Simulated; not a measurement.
A run of the program:

File input.yaml:

```yaml
crystal:
  lattice:
    - [1.96143346, -1.98571627, 0.0]
    - [1.96143346, 1.98571627, 0.0]
    - [0.0, 0.0, 4.01394563]
  atoms:
    - { symbol: Zr, position: [0.0, 0.0, 0.5] }
    - { symbol: B, position: [0.5, 0.5, 0.5] }
hamiltonian:
  xc: pbesol
  pseudopotentials: { kind: paw_fr }
magnetization:
  noncollinear: true
  spin_orbit: true
kpoints:
  mp_grid: { grid: [7, 7, 5] }
  band_path:
    path:
      - [[0.0, 0.0, 0.0], [0.493923015, 0.493923015, 0.0], [0.0, 0.5, 0.0], [0.0, 0.5, 0.5], [0.493923015, 0.493923015, 0.5], [0.0, 0.0, 0.5], [0.0, 0.0, 0.0], [-0.5, 0.5, 0.0], [-0.493923015, 0.506076985, 0.0], [-0.493923015, 0.506076985, 0.5], [-0.5, 0.5, 0.5], [-0.5, 0.5, 0.0]]
      - [[0.0, 0.0, 0.5], [-0.5, 0.5, 0.5]]
    npoints: 14
scf:
  occupations: { method: fermi_dirac, width: 0.05 }
  n_extra_bands: 6
output:
  forces: true
  stress: true
  eigenvalues: true
  fatbands: true
```

Potentials or basis: built-in PAW.

Command:

```sh
$ dft run input.yaml --threads 2 --pin off --max-ram 5632MiB --backend cpu --events-out ev --progress --plain --runs-dir out
```

Hardware: 2 threads of Arm Neoverse N1, with other jobs on the host.

Problem. How long does it take, and how much memory?

Solution. Wall time 25 s on 2 threads of Arm Neoverse N1, on a shared host, peak memory 0.42 GiB. Counts: scf iterations 8, plane waves 625, k points 48, bands 21.
